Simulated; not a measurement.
# Rb2Pd: from a guess to a relaxed structure, part 2 of 2

The task: take a trial cell of Rb2Pd to zero force and stress.

DFT PBE, scalar-relativistic, plane waves, PAW. Earlier steps stand in the parts before.

### Step 4. Spin check on a coarse mesh

input.yaml reads:

```yaml
crystal:
  lattice:
    - [4.1631722654, 0.0, 0.0]
    - [0.0, 4.1631722654, 0.0]
    - [0.0, 0.0, 9.0489896419]
  atoms:
    - { symbol: Rb, position: [0.0, 0.0, 0.207893889] }
    - { symbol: Rb, position: [0.0, 0.0, 0.792106111] }
    - { symbol: Pd, position: [0.5, 0.5, 0.0], spin: 1.0 }
basis:
  ecutwfc: 420
kpoints:
  mp_grid: { grid: [4, 4, 2] }
hamiltonian:
  xc: pbe
scf:
  occupations: { method: gaussian, width: 0.1 }
  lower_state_search: "off"
output:
  forces: true
  stress: true
  eigenvalues: true
  populations: true
magnetization:
  spin_polarized: true
```

Run with:

```
$ dft run input.yaml --threads 1 --pin off --max-ram 2560MiB --backend cpu --events-out ev --progress --plain --runs-dir out
```

What it wrote, cut to the lines that bear on the results:

```text
[...]
SCF converged after 21 iterations
Magnetization: 0.1169 μB (18.0585 up, 17.9415 down)
Absolute magnetization: 0.1212 μB (∫|ρ↑−ρ↓|, with the PAW one-centre terms)
Spin contamination: 0.0003 ħ² per cell (⟨S²⟩ above its minimum at these occupations)
Per-site moments (μB) at R_I (Å): [(0.005326467983223593, 1.4410973475242563), (0.005326467983223553, 1.4410973475242566), (0.06619132049686889, 1.4410973475242563)]
[...]
        0.079600      -0.000000       0.000000
       -0.000000       0.079600       0.000000
        0.000000       0.000000      -0.047890
  P = ⅓ Tr σ = 0.0371 GPa (0.371 kbar)
--- Band table (eV; the first three rows and the last of 24) ---
[... band rows left out ...]
[...]
--- Löwdin populations: 3 sites ---
  site symbol       q [e]    m [muB]
     0     Rb      8.6892     0.0017
     1     Rb      8.6892     0.0017
     2     Pd     17.8192     0.0160
  spilling = 0.022289 (of n_electrons = 36.000000)
```

Wall time 8.2 s (1 thread of Intel Xeon Platinum 8488C (Sapphire Rapids), shared host); peak memory 0.44 GiB.

By site:

```
atom  moment in the atom's sphere (μB)  Löwdin electrons
 Rb1                              0.01              8.69
 Rb2                              0.01              8.69
 Pd3                              0.07             17.82
```

The Löwdin counts miss 0.80 of the 36 electrons, which the atomic orbitals do not span, so they are no charges.

The same cell is solved with trial moments on Pd. The largest site moment that stays is 0.07 μB and the cell's total 0.12 μB. The workflow keeps spin only above 0.25 μB on a site, so the next run goes without spin.

### Step 5. Relaxation on the finer mesh

The end of the coarse run is made exact in the group found at a tolerance of 0.06 Å and reduced to its primitive cell.

input.yaml reads:

```yaml
crystal:
  lattice:
    - [4.1631722654, 0.0, 0.0]
    - [0.0, 4.1631722654, 0.0]
    - [0.0, 0.0, 9.0489896419]
  atoms:
    - { symbol: Rb, position: [0.0, 0.0, 0.207893889] }
    - { symbol: Rb, position: [0.0, 0.0, 0.792106111] }
    - { symbol: Pd, position: [0.5, 0.5, 0.0] }
basis:
  ecutwfc: 420
kpoints:
  mp_grid: { grid: [12, 12, 6] }
hamiltonian:
  xc: pbe
scf:
  occupations: { method: gaussian, width: 0.1 }
output:
  forces: true
  stress: true
  eigenvalues: true
relax:
  adjacent_minimum: "off"
  f_tol: 0.01
  max_steps: 80
  cell: { stress_tol: 0.05 }
```

Run with:

```
$ dft run input.yaml --threads 1 --pin off --max-ram 2560MiB --backend cpu --events-out ev --progress --plain --runs-dir out
```

What it wrote:

```text
Warning: RAYON_NUM_THREADS=1 ignored (pool sized by the plan → 1); use --threads N
Engine: dft, x86_64-unknown-linux-gnu
Pseudopotentials: kind: paw
Pseudopotential: Rb, paw, valence charge 9, recommended cutoff 420 eV (normal), Rb.paw
Pseudopotential: Pd, paw, valence charge 18, recommended cutoff 420 eV (normal), Pd.paw
Functional definition: PBE
  parameter kappa = 0.804
  parameter beta = 0.06672455060314922
  exchange = pbe_x(kappa = kappa, mu = beta*pi^2/3)
  correlation = pbe_c(beta = beta)
Crystal: 3 atoms, lattice volume = 156.837 Å³
Basis set: ecut = 420 eV, 3039 PW (Γ), exchange–correlation on 60×60×128 points (8 copies of the dense FFT grid, shifted against one another)
Bands: 22, of which v1, the nominal top of the filled ones, is band 18 counted from 1 (17 counted from 0)
Symmetry: 16 space group operations
Space group: P4/mmm (ITA 123), of the structure as read, at distance tolerance 5.4e-5 Å
k-points: 112 of 864
Non-local potential: Rb, projectors of the file, l = 0: 3, l = 1: 2, l = 2: 2
Non-local potential: Pd, projectors of the file, l = 0: 2, l = 1: 2, l = 2: 2, l = 3: 1
PAW form: soft (Blöchl's): semilocal exchange-correlation on the pseudo side does not see the compensation charge
PAW one-centre angular grid: Rb, 110 points (default); XC on 64 Gauss nodes
PAW one-centre angular grid: Pd, 590 points (default); XC on 64 Gauss nodes
Initial density: superposition of atomic densities (neutral atoms: chi_scale 0, normalization atom), corrected by the library's trained network
Initial wavefunctions: pseudopotential atomic-orbital guess
Functional: x = pbe(κ = 0.804, μ = 0.2195149727645171), c = pbe(β = 0.06672455060314922)
SCF iter   1: F=—  HF=-13506.935870 eV  |F-HF|=—  |Δ(HF+E_count)|=         —  Δρ=2.39e-3  dr2=5.09e-2  ethr=1.77e-3  ⟨swp⟩=6.2  Hψ=11975  notcnv=0
preconditioner: auto → LDOS  [metal: Δε(μ)=0.001 eV  Ē_g=8.660 eV  σ=0.100 eV  W_gap=0.00  n_scr=30 (ndim 8)  ℏωp=14.5 eV  f_vac=0.294  D(μ)=2.38/eV (n_scr^D=8)  β→1.0]
SCF iter   2: F=—  HF=-13506.931937 eV  |F-HF|=—  |Δ(HF+E_count)|=   3.93e-3  Δρ=1.54e-3  dr2=4.58e-3  ethr=1.41e-4  ⟨swp⟩=2.3  Hψ=4210  notcnv=0
SCF iter   3: F=—  HF=-13506.931232 eV  |F-HF|=—  |Δ(HF+E_count)|=   7.05e-4  Δρ=8.79e-4  dr2=2.81e-3  ethr=1.27e-5  ⟨swp⟩=2.1  Hψ=4078  notcnv=0
SCF iter   4: F=—  HF=-13506.931009 eV  |F-HF|=—  |Δ(HF+E_count)|=   2.23e-4  Δρ=3.83e-4  dr2=6.24e-4  ethr=7.81e-6  ⟨swp⟩=2.0  Hψ=3015  notcnv=0
SCF iter   5: F=—  HF=-13506.930885 eV  |F-HF|=—  |Δ(HF+E_count)|=   1.24e-4  Δρ=9.08e-5  dr2=6.34e-5  ethr=1.73e-6  ⟨swp⟩=2.5  Hψ=3549  notcnv=0
SCF iter   6: F=—  HF=-13506.930892 eV  |F-HF|=—  |Δ(HF+E_count)|=   7.53e-6  Δρ=1.72e-5  dr2=2.24e-6  ethr=1.76e-7  ⟨swp⟩=2.5  Hψ=3425  notcnv=0
SCF iter   7: F=-13506.930892 eV  HF=-13506.930892 eV  |F-HF|=1.25e-8  |Δ(HF+E_count)|=   2.51e-7  Δρ=3.22e-6  dr2=2.75e-8  ethr=2.78e-10  ⟨swp⟩=5.0  Hψ=13076  notcnv=0
SCF 1 converged in 7 iterations: F = -13506.930892 eV  dr2 = 2.75e-8
relax step   1: F+E_penalty+E_count = -13506.93089242 eV  Δ(F+E_penalty+E_count) = +0.000e0 eV  max|allowed force component| = 1.394e-2 eV/Å  Δτ_max = 0.0000 Å  P = -0.016 GPa  Ω = 156.837 Å³  (7 SCF iters, dr2 threshold 1.00e-7 eV, accepted)
Crystal: 3 atoms, lattice volume = 156.409 Å³
Basis set: ecut = 420 eV, 3023 PW (Γ), exchange–correlation on 60×60×128 points (8 copies of the dense FFT grid, shifted against one another)
Initial density: handed on by an earlier stage of this run
Initial wavefunctions: those handed on with the density
iter 1 solved again at ethr=6.73e-6 eV; its pass at ethr=3.10e-3 eV (dr2=2.42e-3 eV) is discarded
SCF iter   1: F=—  HF=-13506.931402 eV  |F-HF|=—  |Δ(HF+E_count)|=         —  Δρ=5.66e-4  dr2=2.56e-3  ethr=6.73e-6  ⟨swp⟩=1.6  Hψ=11321  notcnv=0
preconditioner: auto → LDOS  [metal: Δε(μ)=0.043 eV  Ē_g=8.592 eV  σ=0.100 eV  W_gap=0.24  n_scr=26 (ndim 8)  ℏωp=14.5 eV  f_vac=0.299  D(μ)=2.09/eV (n_scr^D=8)  β→1.0]
SCF iter   2: F=—  HF=-13506.931221 eV  |F-HF|=—  |Δ(HF+E_count)|=   1.81e-4  Δρ=6.37e-4  dr2=9.15e-4  ethr=6.73e-6  ⟨swp⟩=2.0  Hψ=3736  notcnv=0
SCF iter   3: F=—  HF=-13506.931086 eV  |F-HF|=—  |Δ(HF+E_count)|=   1.35e-4  Δρ=1.35e-4  dr2=4.18e-5  ethr=2.54e-6  ⟨swp⟩=2.0  Hψ=3042  notcnv=0
SCF iter   4: F=—  HF=-13506.931102 eV  |F-HF|=—  |Δ(HF+E_count)|=   1.60e-5  Δρ=3.57e-5  dr2=3.97e-6  ethr=1.16e-7  ⟨swp⟩=2.1  Hψ=3752  notcnv=0
SCF iter   5: F=—  HF=-13506.931101 eV  |F-HF|=—  |Δ(HF+E_count)|=   1.07e-6  Δρ=1.09e-5  dr2=1.89e-7  ethr=1.10e-8  ⟨swp⟩=2.3  Hψ=3885  notcnv=0
SCF iter   6: F=-13506.931101 eV  HF=-13506.931101 eV  |F-HF|=2.20e-9  |Δ(HF+E_count)|=   1.59e-7  Δρ=1.71e-6  dr2=9.34e-9  ethr=3.37e-11  ⟨swp⟩=4.3  Hψ=11518  notcnv=0
the search or the solves at the SCF's close seem to have found levels that the self-consistency loop had missed (the run counts 1). By its estimate they hold under 1e-12 electrons; where the run keeps them, the occupations were computed again with them
SCF 2 converged in 6 iterations: F = -13506.931101 eV  dr2 = 9.34e-9
relax step   2: F+E_penalty+E_count = -13506.93110079 eV  Δ(F+E_penalty+E_count) = -2.084e-4 eV  max|allowed force component| = 6.577e-3 eV/Å  Δτ_max = 0.0073 Å  P = -0.023 GPa  Ω = 156.409 Å³  energy of the carried Pulay correction = +1.750e-5 eV  (6 SCF iters, dr2 threshold 1.21e-8 eV, accepted)
Crystal: 3 atoms, lattice volume = 155.389 Å³
iter 1 solved again at ethr=2.79e-5 eV; its pass at ethr=3.10e-3 eV (dr2=1.01e-2 eV) is discarded
SCF iter   1: F=—  HF=-13506.932623 eV  |F-HF|=—  |Δ(HF+E_count)|=         —  Δρ=1.22e-3  dr2=1.07e-2  ethr=2.79e-5  ⟨swp⟩=1.3  Hψ=11440  notcnv=0
preconditioner: auto → LDOS  [metal: Δε(μ)=0.007 eV  Ē_g=8.585 eV  σ=0.100 eV  W_gap=0.04  n_scr=26 (ndim 8)  ℏωp=14.6 eV  f_vac=0.295  D(μ)=1.99/eV (n_scr^D=8)  β→1.0]
SCF iter   2: F=—  HF=-13506.931994 eV  |F-HF|=—  |Δ(HF+E_count)|=   6.28e-4  Δρ=1.47e-3  dr2=4.84e-3  ethr=2.79e-5  ⟨swp⟩=2.0  Hψ=3658  notcnv=0
SCF iter   3: F=—  HF=-13506.931302 eV  |F-HF|=—  |Δ(HF+E_count)|=   6.93e-4  Δρ=1.84e-4  dr2=7.09e-5  ethr=1.34e-5  ⟨swp⟩=2.0  Hψ=3032  notcnv=0
SCF iter   4: F=—  HF=-13506.931314 eV  |F-HF|=—  |Δ(HF+E_count)|=   1.21e-5  Δρ=7.26e-5  dr2=1.31e-5  ethr=1.97e-7  ⟨swp⟩=2.0  Hψ=3797  notcnv=0
SCF iter   5: F=—  HF=-13506.931317 eV  |F-HF|=—  |Δ(HF+E_count)|=   2.93e-6  Δρ=2.19e-5  dr2=9.52e-7  ethr=3.65e-8  ⟨swp⟩=2.5  Hψ=4128  notcnv=0
SCF iter   6: F=—  HF=-13506.931314 eV  |F-HF|=—  |Δ(HF+E_count)|=   2.77e-6  Δρ=4.77e-6  dr2=6.59e-8  ethr=2.64e-9  ⟨swp⟩=2.2  Hψ=3349  notcnv=0
SCF iter   7: F=—  HF=-13506.931314 eV  |F-HF|=—  |Δ(HF+E_count)|=   3.33e-8  Δρ=1.04e-6  dr2=8.25e-9  ethr=1.83e-10  ⟨swp⟩=2.1  Hψ=3268  notcnv=0
SCF iter   8: F=—  HF=-13506.931314 eV  |F-HF|=—  |Δ(HF+E_count)|=  5.44e-10  Δρ=3.20e-7  dr2=5.25e-10  ethr=2.29e-11  ⟨swp⟩=2.2  Hψ=3272  notcnv=0
SCF iter   9: F=-13506.931314 eV  HF=-13506.931314 eV  |F-HF|=3.64e-12  |Δ(HF+E_count)|=  1.11e-10  Δρ=5.98e-8  dr2=5.14e-12  ethr=1.00e-12  ⟨swp⟩=5.1  Hψ=13165  notcnv=0
the search or the solves at the SCF's close seem to have found levels that the self-consistency loop had missed (the run counts 1). By its estimate they hold under 1e-12 electrons; where the run keeps them, the occupations were computed again with them
SCF 3 converged in 9 iterations: F = -13506.931314 eV  dr2 = 5.14e-12
relax step   3: F+E_penalty+E_count = -13506.93131418 eV  Δ(F+E_penalty+E_count) = -2.134e-4 eV  max|allowed force component| = 4.531e-3 eV/Å  Δτ_max = 0.0141 Å  P = -0.024 GPa  Ω = 155.389 Å³  energy of the carried Pulay correction = +5.941e-5 eV  (9 SCF iters, accepted)
Crystal: 3 atoms, lattice volume = 155.087 Å³
iter 1 solved again at ethr=1.19e-6 eV; its pass at ethr=3.10e-3 eV (dr2=4.29e-4 eV) is discarded
SCF iter   1: F=—  HF=-13506.931392 eV  |F-HF|=—  |Δ(HF+E_count)|=         —  Δρ=2.92e-4  dr2=4.82e-4  ethr=1.19e-6  ⟨swp⟩=2.4  Hψ=13092  notcnv=0
preconditioner: auto → LDOS  [metal: Δε(μ)=0.041 eV  Ē_g=8.603 eV  σ=0.100 eV  W_gap=0.22  n_scr=26 (ndim 8)  ℏωp=14.6 eV  f_vac=0.294  D(μ)=2.09/eV (n_scr^D=8)  β→1.0]
SCF iter   2: F=—  HF=-13506.931386 eV  |F-HF|=—  |Δ(HF+E_count)|=   6.81e-6  Δρ=4.13e-4  dr2=3.44e-4  ethr=1.19e-6  ⟨swp⟩=3.0  Hψ=4467  notcnv=0
SCF iter   3: F=—  HF=-13506.931335 eV  |F-HF|=—  |Δ(HF+E_count)|=   5.05e-5  Δρ=8.73e-5  dr2=1.29e-5  ethr=9.56e-7  ⟨swp⟩=2.0  Hψ=3003  notcnv=0
SCF iter   4: F=—  HF=-13506.931351 eV  |F-HF|=—  |Δ(HF+E_count)|=   1.61e-5  Δρ=1.50e-5  dr2=5.32e-7  ethr=3.59e-8  ⟨swp⟩=2.2  Hψ=3730  notcnv=0
SCF iter   5: F=—  HF=-13506.931349 eV  |F-HF|=—  |Δ(HF+E_count)|=   1.76e-6  Δρ=4.34e-6  dr2=5.50e-8  ethr=1.48e-9  ⟨swp⟩=2.0  Hψ=3643  notcnv=0
SCF iter   6: F=—  HF=-13506.931349 eV  |F-HF|=—  |Δ(HF+E_count)|=   2.49e-8  Δρ=8.51e-7  dr2=5.68e-9  ethr=1.53e-10  ⟨swp⟩=2.0  Hψ=3384  notcnv=0
SCF iter   7: F=—  HF=-13506.931349 eV  |F-HF|=—  |Δ(HF+E_count)|=  7.31e-10  Δρ=2.18e-7  dr2=4.73e-10  ethr=1.58e-11  ⟨swp⟩=2.2  Hψ=3581  notcnv=0
SCF iter   8: F=-13506.931349 eV  HF=-13506.931349 eV  |F-HF|=3.64e-12  |Δ(HF+E_count)|=  4.00e-11  Δρ=5.52e-8  dr2=4.97e-12  ethr=1.00e-12  ⟨swp⟩=5.2  Hψ=12891  notcnv=0
SCF 4 converged in 8 iterations: F = -13506.931349 eV  dr2 = 4.97e-12
relax step   4: F+E_penalty+E_count = -13506.93134945 eV  Δ(F+E_penalty+E_count) = -3.528e-5 eV  max|allowed force component| = 4.165e-3 eV/Å  Δτ_max = 0.0022 Å  P = -0.017 GPa  Ω = 155.087 Å³  energy of the carried Pulay correction = +7.187e-5 eV  (8 SCF iters, accepted)
Initial wavefunctions: pseudopotential atomic-orbital guess (no wavefunctions were taken with the density)
iter 1 solved again at ethr=3.50e-7 eV; its pass at ethr=3.10e-3 eV (dr2=1.26e-4 eV) is discarded
SCF iter   1: F=—  HF=-13506.931255 eV  |F-HF|=—  |Δ(HF+E_count)|=         —  Δρ=9.65e-6  dr2=2.76e-8  ethr=3.50e-7  ⟨swp⟩=3.3  Hψ=19004  notcnv=0
eigensolver tolerance schedule: the retry pair's looser diagonalisation over-reported the residual by 4557.48 of it (diagonalisation noise at 1.06 of the residual, at the tolerance the schedule requests for it); recorded, not acted on — ethr = c·dr2/N_el stays at c = 1.0e-1
preconditioner: auto → LDOS  [metal: Δε(μ)=0.040 eV  Ē_g=8.608 eV  σ=0.100 eV  W_gap=0.22  n_scr=26 (ndim 8)  ℏωp=14.6 eV  f_vac=0.294  D(μ)=2.12/eV (n_scr^D=8)  β→1.0]
SCF iter   2: F=—  HF=-13506.931273 eV  |F-HF|=—  |Δ(HF+E_count)|=   1.81e-5  Δρ=6.77e-6  dr2=6.44e-8  ethr=7.68e-11  ⟨swp⟩=3.5  Hψ=5850  notcnv=0
SCF iter   3: F=—  HF=-13506.931273 eV  |F-HF|=—  |Δ(HF+E_count)|=   7.44e-9  Δρ=4.62e-6  dr2=4.21e-8  ethr=7.68e-11  ⟨swp⟩=2.0  Hψ=4484  notcnv=0
SCF iter   4: F=—  HF=-13506.931273 eV  |F-HF|=—  |Δ(HF+E_count)|=   5.03e-9  Δρ=2.08e-6  dr2=7.93e-9  ethr=7.68e-11  ⟨swp⟩=2.0  Hψ=2944  notcnv=0
SCF iter   5: F=—  HF=-13506.931273 eV  |F-HF|=—  |Δ(HF+E_count)|=   1.25e-9  Δρ=4.39e-7  dr2=3.82e-10  ethr=2.20e-11  ⟨swp⟩=2.0  Hψ=3026  notcnv=0
SCF iter   6: F=-13506.931273 eV  HF=-13506.931273 eV  |F-HF|=3.64e-12  |Δ(HF+E_count)|=  4.91e-11  Δρ=4.90e-8  dr2=5.11e-12  ethr=1.00e-12  ⟨swp⟩=5.2  Hψ=12767  notcnv=0
SCF 5 converged in 6 iterations: F = -13506.931273 eV  dr2 = 5.11e-12
relax step   5: F+E_penalty+E_count = -13506.93127317 eV  Δ(F+E_penalty+E_count) = +7.628e-5 eV  max|allowed force component| = 4.171e-3 eV/Å  Δτ_max = 0.0000 Å  P = -0.016 GPa  Ω = 155.087 Å³  stress off target by 2.22e-2 GPa  SCF on the basis re-selected at this cell (its energy is not comparable with the rows above)  (6 SCF iters)
basis re-selected at this cell: Δ(F+E_penalty+E_count) = +7.628e-5 eV, ΔP = +0.001 GPa vs the last step (what re-selecting the basis moved, of the pressure what is left beyond the Pulay correction that the steps carried, after the strain that the cell walked since its last selection, with what the two solves' SCF thresholds leave and, on support functions, any second-order correction that the steps lacked; it is no measure of the basis error at this ecutwfc). This SCF's stress stands 2.22e-2 GPa from its target on what of the cell is left free (relax.cell.stress_tol is 5.00e-2 GPa) and its largest allowed force component is 4.17e-3 eV/Å (relax.f_tol is 1.00e-2 eV/Å): within both
SCF converged after 6 iterations
Free energy (F): -13506.931273 eV
Harris-Foulkes:  -13506.931273 eV  (|F-HF|=3.64e-12)
Internal energy: -13506.920665 eV  (E = F + TS)
E sigma→0 (E₀):  -13506.925969 eV
Entropy (-TS):   -0.010608 eV (-3.536 meV/atom)
Fermi energy:    4.154285 eV
--- Per-component energies (eV) ---
  E_band       = -577.913881
  E_kinetic    = 902.771724
  E_local      = -6247.935511  (includes V_loc(G=0)·N_el)
  E_nonlocal   = 565.744118
  E_hartree    = 2546.144708
  E_xc         = -428.359930
  E_vxc        = -483.217320  (∫ρ·V_xc dr)
  E_paw        = -8988.628002  (= ΣΔE_a)
  E_vpaw       = -407.566384  (= ΣTr[D̂ρ^β])
  E_aug_tail   = 0.000207  (compensation charges beyond the density's cutoff)
  E_ewald      = -1856.657978
  E_smearing   = -0.010608  (= −TS)
  E_closure    = 0.000000  (closes the sum)
  Σ components = -13506.931273   (vs F -13506.931273, Δ=0.00e0)
--- Forces (eV/Å), atoms counted from 1 ---
  atom   1  Rb    -0.00000000    -0.00000000    -0.00417099
  atom   2  Rb     0.00000000     0.00000000     0.00417099
  atom   3  Pd     0.00000000     0.00000000     0.00000000
  max |Σ_I F_I| component: 2.17e-19 eV/Å
--- Stress (GPa, compression-positive) ---
       -0.013311      -0.000000      -0.000000
       -0.000000      -0.013311      -0.000000
       -0.000000      -0.000000      -0.022156
  P = ⅓ Tr σ = -0.0163 GPa (-0.163 kbar)
--- Band table (eV; the first three rows and the last of 112) ---
  k-point 0: bands = ["-78.5887", "-44.3788", "-44.3636", "-44.3636", "-23.8019", "-23.7774", "-8.1516", "-7.8001", "-7.7686", "-7.7686", "-7.7362", "-7.7362", "1.7612", "2.5656", "2.7320", "3.0555", "3.0555", "3.0998", "4.2207", "4.3161", "7.8797", "7.8852"]
  k-point 1: bands = ["-78.5887", "-44.3788", "-44.3636", "-44.3636", "-23.8017", "-23.7776", "-8.1463", "-7.8061", "-7.7683", "-7.7683", "-7.7365", "-7.7365", "1.8029", "2.5657", "2.7342", "3.0555", "3.0555", "3.0998", "3.7251", "4.8848", "7.7707", "7.8656"]
  k-point 2: bands = ["-78.5887", "-44.3788", "-44.3636", "-44.3636", "-23.8015", "-23.7778", "-8.1352", "-7.8187", "-7.7677", "-7.7677", "-7.7372", "-7.7372", "1.9007", "2.5658", "2.7418", "3.0554", "3.0554", "3.0998", "3.3160", "5.4978", "7.4150", "7.8430"]
  k-point 111: bands = ["-78.5886", "-44.3786", "-44.3646", "-44.3646", "-23.7659", "-23.7436", "-8.0468", "-8.0468", "-8.0363", "-8.0076", "-8.0076", "-7.7564", "2.7640", "2.8759", "2.8955", "2.8955", "3.3520", "4.6087", "5.6194", "6.1521", "6.1521", "7.1523"]
--- Relaxed structure (4 steps of the walk, 4 accepted, 1 SCFs on fresh bases) ---
  F+E_penalty+E_count = -13506.93127317 eV   max|allowed force component| = 4.171e-3 eV/Å   (the final SCF, on the basis selected at the relaxed cell)
  cell:  # Å, volume = 155.0873 Å³
    - [4.151022656490359, -5.66837318458749e-34, -1.4774939940154276e-33]
    - [-4.181586775515361e-34, 4.151022656490359, -1.319522938051514e-33]
    - [-3.2114519879302866e-33, -2.868089196767929e-33, 9.000488482006814]
  atoms:
    - { symbol: Rb, position: [1.505895697972799e-34, 1.4757777840133362e-36, 0.2105068803992578] }
    - { symbol: Rb, position: [-3.6623383374698687e-35, 1.4757777840132935e-36, 0.7894931196007418] }
    - { symbol: Pd, position: [0.5, 0.5, -3.1950592361244165e-20] }
```

It took 70 s on 1 thread of Intel Xeon Platinum 8488C (Sapphire Rapids), shared host; peak memory 0.63 GiB.

Relaxation path:

| step | E - E(step 1) (eV/cell) | largest force component (eV/Å) | pressure (GPa) | volume (Å³) |
| --- | --- | --- | --- | --- |
| 1 | 0.0000 | 0.0139 | -0.02 | 156.84 |
| 2 | -0.0002 | 0.0066 | -0.02 | 156.41 |
| 3 | -0.0004 | 0.0045 | -0.02 | 155.39 |
| 4 | -0.0005 | 0.0042 | -0.02 | 155.09 |
| 5 | -0.0004 | 0.0042 | -0.02 | 155.09 |

Step 1 is the start. Step 5 repeats the geometry before it on a plane-wave basis chosen anew for that cell, so its energy need not be comparable with the rows above.

|  | before | after | change |
| --- | --- | --- | --- |
| a (Å) | 4.163 | 4.151 | -0.3 % |
| b (Å) | 4.163 | 4.151 | -0.3 % |
| c (Å) | 9.049 | 9.000 | -0.5 % |
| volume (Å³/atom) | 52.28 | 51.70 | -1.1 % |
| shortest distance (Å) | 3.494 | 3.494 | 0.0 % |
| space group (0.01 Å) | P4/mmm | P4/mmm | same |

Forces and stress were held to the start's 16 operations: a distortion of lower symmetry was not tested.

### Step 6. Results

What follows sums up all 2 parts. Changes of volume or cell count from the first structure of part 1.

```
                              quantity                                                                      value
symmetry at the end (tolerance 0.05 Å)                                               space group P4/mmm (No. 123)
                     conventional cell  a = 4.151 Å, b = 4.151 Å, c = 9.000 Å, α = 90.00°, β = 90.00°, γ = 90.00°
                                volume                                                              51.70 Å³/atom
              energy over the elements                                                              +0.21 eV/atom
                       gap on the mesh                                                               none (metal)
```

What this shows: The space group P4/mmm (No. 123) is kept, and the volume per atom grows by 54.8 % from the first guess. With a positive formation energy it can't be a ground state. No finished test with a distortion of lower symmetry is shown, so the end may be a saddle point. Other magnetic orders were not searched.
